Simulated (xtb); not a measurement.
# GFN1-xTB run of GePH3F (SMILES [F][GeH2][PH])

Aim: the vertical electron affinity of GePH3F at GFN1-xTB, from 2 runs. 

The calculation is run with xtb 6.7.1.

14 further runs of the same task are left out: 14 set aside as unsound or not needed.

**1. The molecule**

The species is GePH3F (6 atoms), meant as a doublet with charge 0. As SMILES, `[F][GeH2][PH]`. The shape comes from GFN2-xTB, which is rough for such elements, and wasn't checked as a minimum. This is one conformer, not always the lowest.

Bond lengths: F1–Ge2 1.759 Å, Ge2–P3 2.284 Å, Ge2–H4 1.518 Å, Ge2–H5 1.518 Å, P3–H6 1.396 Å. Angles: F1–Ge2–P3 106.6°, F1–Ge2–H4 99.7°, F1–Ge2–H5 99.7°, P3–Ge2–H4 119.4°, P3–Ge2–H5 119.5°, Ge2–P3–H6 91.0°, H4–Ge2–H5 108.0°.

**2. Energy and forces at GFN1-xTB**

xcontrol reads:

```
$chrg 0
$spin 1
$end
```

start.xyz reads:

```xyz
6

F     -1.97376     0.46319     0.07492
Ge    -0.31071     0.04779    -0.31956
P      0.82651    -0.03943     1.65972
H     -0.54502    -1.23134    -1.10189
H      0.00001     1.15428    -1.31049
H      2.00297    -0.39449     0.99730
```

On the command line:

```
$ xtb start.xyz --gfn1 -I xcontrol --grad --parallel 1 > run.log
```

Output:

```text
* xtb version 6.7.1
[...]
[WARNING] Please study the warnings concerning your input carefully
-1- prog_main_parseArguments: The use of '--gfn1' is discouraged, please use '--gfn 1' next time
########################################################################
[...]
          :  # basis functions                  30          :
[...]
          :  # electrons                        19          :
[...]
          :  Hamiltonian                  GFN1-xTB          :
[...]
          :  net charge                          0          :
          :  unpaired electrons                  1          :
[...]
   *** convergence criteria satisfied after 13 iterations ***
[...]
         ::                     SUMMARY                     ::
         :::::::::::::::::::::::::::::::::::::::::::::::::::::
         :: total energy             -11.040757167814 Eh    ::
         :: gradient norm              0.024420500010 Eh/a0 ::
         :: HOMO-LUMO gap              4.779760529578 eV    ::
         ::.................................................::
         :: SCC energy               -11.070380018396 Eh    ::
         :: -> electrostatic           0.040745690134 Eh    ::
         :: repulsion energy           0.031208138951 Eh    ::
         :: dispersion energy         -0.001585288370 Eh    ::
         :: halogen bond corr.         0.000000000000 Eh    ::
         :: add. restraining           0.000000000000 Eh    ::
         :: total charge               0.000000000000 e     ::
         :::::::::::::::::::::::::::::::::::::::::::::::::::::
[...]
        10        1.0000           -0.4084028             -11.1132 (HOMO)
        11                         -0.2327498              -6.3334 (LUMO)
[...]
     #   Z sym  total        # sym  WBO       # sym  WBO       # sym  WBO
 ---------------------------------------------------------------------------
     1   9 F    1.119 --     2 Ge   1.019
     2  32 Ge   4.167 --     3 P    1.324     1 F    1.019     4 H    0.887
                             5 H    0.887
     3  15 P    2.442 --     2 Ge   1.324     6 H    0.948
     4   1 H    1.001 --     2 Ge   0.887
     5   1 H    1.002 --     2 Ge   0.887
     6   1 H    1.003 --     3 P    0.948
 ---------------------------------------------------------------------------
[...]
          | TOTAL ENERGY              -11.040757167814 Eh   |
          | GRADIENT NORM               0.024420500010 Eh/α |
          | HOMO-LUMO GAP               4.779760529578 eV   |
           -------------------------------------------------
[...]
```

Standard error:

```text
normal termination of xtb
```

It took 0.03 s on 1 thread of Intel Xeon 6975P-C (Granite Rapids), shared host.

**3. The singlet anion at the same level**

in.coord reads:

```
$coord angs
    -1.9737600     0.4631900     0.0749200  F
    -0.3107100     0.0477900    -0.3195600  Ge
     0.8265100    -0.0394300     1.6597200  P
    -0.5450200    -1.2313400    -1.1018900  H
     0.0000100     1.1542800    -1.3104900  H
     2.0029700    -0.3944900     0.9973000  H
$end
```

On the command line:

```
$ xtb in.coord --json --grad -c -1 --gfn 1 | tee xtb.out
```

Output:

```text
* xtb version 6.7.1
[...]
          :  # basis functions                  30          :
[...]
          :  # electrons                        20          :
[...]
          :  Hamiltonian                  GFN1-xTB          :
[...]
          :  net charge                         -1          :
          :  unpaired electrons                  0          :
[...]
   *** convergence criteria satisfied after 10 iterations ***
[...]
         ::                     SUMMARY                     ::
         :::::::::::::::::::::::::::::::::::::::::::::::::::::
         :: total energy             -11.303664680294 Eh    ::
         :: gradient norm              0.042772722384 Eh/a0 ::
         :: HOMO-LUMO gap              4.118507179304 eV    ::
         ::.................................................::
         :: SCC energy               -11.333287530875 Eh    ::
         :: -> electrostatic           0.144314657775 Eh    ::
         :: repulsion energy           0.031208138951 Eh    ::
         :: dispersion energy         -0.001585288370 Eh    ::
         :: halogen bond corr.         0.000000000000 Eh    ::
         :: add. restraining           0.000000000000 Eh    ::
         :: total charge              -1.000000000000 e     ::
         :::::::::::::::::::::::::::::::::::::::::::::::::::::
[...]
        10        2.0000           -0.1191567              -3.2424 (HOMO)
        11                          0.0321957               0.8761 (LUMO)
[...]
     #   Z sym  total        # sym  WBO       # sym  WBO       # sym  WBO
 ---------------------------------------------------------------------------
     1   9 F    0.980 --     2 Ge   0.907
     2  32 Ge   4.585 --     3 P    1.757     4 H    0.932     5 H    0.931
                             1 F    0.907
     3  15 P    2.787 --     2 Ge   1.757     6 H    0.945
     4   1 H    0.995 --     2 Ge   0.932
     5   1 H    0.995 --     2 Ge   0.931
     6   1 H    1.009 --     3 P    0.945
 ---------------------------------------------------------------------------
[...]
          | TOTAL ENERGY              -11.303664680294 Eh   |
          | GRADIENT NORM               0.042772722384 Eh/α |
          | HOMO-LUMO GAP               4.118507179304 eV   |
           -------------------------------------------------
[...]
```

Standard error:

```text
normal termination of xtb
```

It took 0.025 s on 1 thread of Intel Xeon 6975P-C (Granite Rapids), shared host.

**4. Results**

Level: GFN1-xTB.

```
                                         quantity         value
                     doublet GePH3F: total energy  -11.04076 Eh
                    doublet GePH3F: dipole moment        3.78 D
      doublet GePH3F: HOMO energy (partly filled)     -11.11 eV
                      doublet GePH3F: LUMO energy      -6.33 eV
                doublet GePH3F: dispersion energy  -4.16 kJ/mol
         doublet GePH3F: largest force on an atom    0.849 eV/Å
                      singlet anion: total energy  -11.30366 Eh
                       singlet anion: HOMO energy      -3.24 eV
                       singlet anion: LUMO energy       0.88 eV
                     singlet anion: HOMO–LUMO gap       4.12 eV
                 singlet anion: dispersion energy  -4.16 kJ/mol
          singlet anion: largest force on an atom    1.422 eV/Å
vertical electron affinity (to the singlet anion)      7.154 eV
```

At fixed nuclei the extra electron is bound by 7.15 eV (690 kJ/mol). The largest force (doublet GePH3F) is 0.85 eV/Å: the shape isn't a stationary point for this species at this level. A minimal valence basis can't be trusted even for the sign of an electron affinity. xTB total energies overstate such differences by several eV unless an empirical shift is taken off; none is applied here. Mulliken charges (doublet GePH3F) run from -0.35 on F1 to +0.33 on Ge2.
